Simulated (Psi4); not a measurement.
**GeH2 (SMILES [H][Ge][H]): PBE/def2-TZVPD (sweep point 3)**

Aim: the vertical ionisation energy of GeH2 at PBE/def2-TZVPD (sweep point 3), from 2 runs. The job is set up through a Python script.

The results are computed with Psi4 1.11.

4 further runs of the same task are left out: 4 set aside as unsound or not needed.

## 1. The structure to begin with

GeH2: 3 atoms, total charge 0, spin state singlet. SMILES: `[H][Ge][H]`. The shape comes from GFN2-xTB, which is rough for such elements, and wasn't checked as a minimum.

Bond lengths: Ge1–H2 1.609 Å, Ge1–H3 1.607 Å. Angles: H2–Ge1–H3 86.5°.

## 2. The energy at PBE/def2-TZVPD (sweep point 3)

File geh2.py:

```python
import psi4

psi4.set_memory('1600 MB')
psi4.set_num_threads(1)
psi4.set_output_file('psi4.out', False)

mol = psi4.geometry("""
0 1
Ge     0.004590    -0.009050    -0.781020
H      1.098840    -0.017820     0.398440
H     -1.103430     0.026870     0.382580
units angstrom
symmetry c1
""")

psi4.set_options({
    'puream': True,
    'scf_type': 'pk',
    'dft_radial_points': 35,
    'dft_spherical_points': 110,
})

e_tot = psi4.energy('pbe/def2-TZVPD')
print(f'pbe/def2-TZVPD energy: {e_tot:.10f} Eh')
```

Run with:

```sh
$ python geh2.py
```

psi4.out:

```text
[...]
  Running in c1 symmetry.
[...]
  Nuclear repulsion =   21.301569509305626
[...]
  Multiplicity = 1
[...]
  Nalpha       = 17
  Nbeta        = 17
[...]
    Number of basis functions: 72
[...]
   @RKS iter   1: -2076.18802261700330   -1.56958e+00   4.40765e-02 ADIIS/DIIS
[...]
   @RKS iter   9: -2077.83314842998197   -4.80532e-09   6.42331e-08 DIIS
[...]
    Orbital Energies [Eh]
    ---------------------
    Doubly Occupied:
       1A   -397.081112     2A    -49.172122     3A    -43.788806
       4A    -43.784353     5A    -43.783416     6A     -5.977648
       7A     -4.202569     8A     -4.188823     9A     -4.185856
      10A     -1.104445    11A     -1.101114    12A     -1.098807
      13A     -1.090142    14A     -1.088191    15A     -0.471010
      16A     -0.271225    17A     -0.221510
[...]
  @RKS Final Energy: -2077.83314842998197
   => Energetics <=
    Nuclear Repulsion Energy =             21.3015695093056259
    One-Electron Energy =               -2937.5416608706841544
    Two-Electron Energy =                 917.7826213791486225
    DFT Exchange-Correlation Energy =     -79.3756784477516959
    Empirical Dispersion Energy =           0.0000000000000000
    VV10 Nonlocal Energy =                  0.0000000000000000
    Total Energy =                      -2077.8331484299819749
[...]
 Multipole Moments:
 ------------------------------------------------------------------------------------
     Multipole            Electronic (a.u.)      Nuclear  (a.u.)        Total (a.u.)
 ------------------------------------------------------------------------------------
 L = 1.  Multiply by 2.5417464519 to convert [e a0] to [Debye]
 Dipole X            :         -0.0143652            0.0148500            0.0004849
 Dipole Y            :         -2.5619664            2.4299087           -0.1320576
 Dipole Z            :          0.0000000           -0.0000000            0.0000000
 Magnitude           :                                                    0.1320585
[...]
```

Standard output:

```text
pbe/def2-TZVPD energy: -2077.8331484300 Eh
```

It took 4.8 s on 1 thread of AMD EPYC 7R43 (Zen 3), shared host; peak memory 0.3 GiB.

## 3. The doublet cation at the same level

File job.py:

```python
import psi4

psi4.set_memory('1600 MB')
psi4.set_num_threads(1)
psi4.core.set_output_file('psi4.out', False)

m = psi4.geometry("""
1 2
Ge     0.004590    -0.009050    -0.781020
H      1.098840    -0.017820     0.398440
H     -1.103430     0.026870     0.382580
units angstrom
symmetry c1
""")

psi4.set_options({
    'basis': 'def2-TZVPD',
    'reference': 'uks',
    'puream': True,
    'scf_type': 'pk',
    'dft_radial_points': 35,
    'dft_spherical_points': 110,
    'maxiter': 150,
})

E = psi4.energy('pbe')
print(f'total energy {E:.8f} hartree = {E * 27.211386:.5f} eV')
```

Run with:

```sh
$ python job.py
```

psi4.out:

```text
[...]
  Running in c1 symmetry.
[...]
  Nuclear repulsion =   21.301569509305626
[...]
  Multiplicity = 2
[...]
  Nalpha       = 17
  Nbeta        = 16
[...]
    Number of basis functions: 72
[...]
   @UKS iter   1: -2076.07812464625295   -1.45968e+00   4.23792e-02 DIIS/ADIIS
[...]
   @UKS iter  10: -2077.48255428456514   -3.23739e-08   1.15291e-07 DIIS
[...]
   @S^2 Observed:                7.526986313E-01
[...]
    Orbital Energies [Eh]
    ---------------------
    Alpha Occupied:
       1A   -397.412434     2A    -49.500441     3A    -44.117307
       4A    -44.113820     5A    -44.111865     6A     -6.306301
       7A     -4.530573     8A     -4.518975     9A     -4.513938
      10A     -1.432585    11A     -1.430284    12A     -1.425865
      13A     -1.419605    14A     -1.417261    15A     -0.772771
      16A     -0.556982    17A     -0.533550
    Alpha Virtual:
      18A     -0.418541    19A     -0.264366    20A     -0.219386
      21A     -0.146417    22A     -0.135709    23A     -0.128717
      24A     -0.119660    25A     -0.076883    26A     -0.076304
[...]
  @UKS Final Energy: -2077.48255428456514
   => Energetics <=
    Nuclear Repulsion Energy =             21.3015695093056259
    One-Electron Energy =               -2926.6210151544128166
    Two-Electron Energy =                 906.9491019371744187
    DFT Exchange-Correlation Energy =     -79.1122105766319947
    Empirical Dispersion Energy =           0.0000000000000000
    VV10 Nonlocal Energy =                  0.0000000000000000
    Total Energy =                      -2077.4825542845651398
[...]
 Multipole Moments:
 ------------------------------------------------------------------------------------
     Multipole            Electronic (a.u.)      Nuclear  (a.u.)        Total (a.u.)
 ------------------------------------------------------------------------------------
 L = 1.  Multiply by 2.5417464519 to convert [e a0] to [Debye]
 Dipole X            :         -0.0142433            0.0148500            0.0006067
 Dipole Y            :         -2.3467311            2.4299087            0.0831776
 Dipole Z            :         -0.0000000           -0.0000000           -0.0000000
 Magnitude           :                                                    0.0831798
[...]
```

On the terminal:

```text
total energy -2077.48255428 hartree = -56531.17969 eV
```

It took 4.5 s on 1 thread of AMD EPYC 7R43 (Zen 3), shared host; peak memory 0.3 GiB.

## 4. What came out

Level: PBE/def2-TZVPD (sweep point 3).

| quantity | value |
| --- | --- |
| singlet GeH2: total energy | -2077.83315 Eh |
| singlet GeH2: dipole moment | 0.34 D |
| singlet GeH2: HOMO energy | -6.03 eV |
| singlet GeH2: LUMO energy | -3.96 eV |
| singlet GeH2: HOMO–LUMO gap | 2.07 eV |
| doublet cation: total energy | -2077.48255 Eh |
| doublet cation: HOMO energy (highest over α and β) | -14.52 eV |
| doublet cation: LUMO energy (lowest over α and β) | -13.08 eV |
| doublet cation: ⟨S²⟩ | 0.753 |
| vertical ionisation energy (to the doublet cation) | 9.540 eV |

What this shows: The vertical ionisation energy comes to 9.54 eV (220 kcal/mol). The negative HOMO energy of the first species, 6.03 eV, lies 3.51 eV below that difference.
